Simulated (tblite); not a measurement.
# C4H15AlN2Si2: the cost of one run

Programs: tblite 0.8.0 and PySCF 2.14.0, with density-fitted response routines of our own. Each step states its level of theory. These are calculated values for one molecule in the gas phase, unless marked as measured. Atoms are numbered from 0 throughout.

## Step 1: The starting structure

24 atoms, charge 0, multiplicity 1; geometry from: force field or distance geometry start.

Bonds of the start (Å): C0–C1 1.34, C1–C2 1.48, C2–N3 1.43, N3–Si4 1.81, N3–Si5 1.81, C1–Al6 1.97, Al6–N7 1.93, N7–C8 1.44, C0–H9 1.07, C0–H10 1.10, C2–H11 1.11, C2–H12 1.14, Si4–H13 1.46, Si4–H14 1.47, Si4–H15 1.46, Si5–H16 1.48, Si5–H17 1.47, Si5–H18 1.45, Al6–H19 1.63, N7–H20 1.03, C8–H21 1.13, C8–H22 1.13, C8–H23 1.12.

## Step 2: Optimising the geometry with GFN2-xTB

Job settings and geometry (Å):

```
{"job": {"kind": "relax", "xc": "GFN2-xTB", "basis": "xTB"}, "charge": 0, "multiplicity": 1}
C      0.589400     2.445200    -0.085100
C      0.130000     1.214400     0.158700
C     -1.317500     1.012600     0.384800
N     -1.953100     0.135900    -0.553700
Si    -3.698700     0.070500    -0.062100
Si    -1.383800    -1.558800    -0.294900
Al     1.437700    -0.261200     0.237200
N      3.255400     0.076500    -0.313000
C      3.929500    -1.118900    -0.759000
H      1.631100     2.637100    -0.241500
H     -0.142400     3.260000    -0.125700
H     -1.458500     0.729800     1.445000
H     -1.817800     2.027800     0.258000
H     -3.712200     0.326100     1.376800
H     -4.498400     1.099200    -0.747800
H     -4.157700    -1.293900    -0.313800
H     -2.570400    -2.404900    -0.568300
H     -1.067900    -1.684200     1.138100
H     -0.299900    -1.943600    -1.175100
H      1.287400    -1.310000     1.471700
H      3.333900     0.899800    -0.934800
H      4.371300    -1.001700    -1.789400
H      4.825300    -1.312500    -0.093800
H      3.275700    -2.025400    -0.737800
```

Launch:

```
OMP_NUM_THREADS=1 python probes_run.py task.json out
```

One launch serves the whole session: the jobs run in the order shown.

**Question.** How long does this first job take on 1 thread of Arm Neoverse N1, shared host?

About 5.4 s.
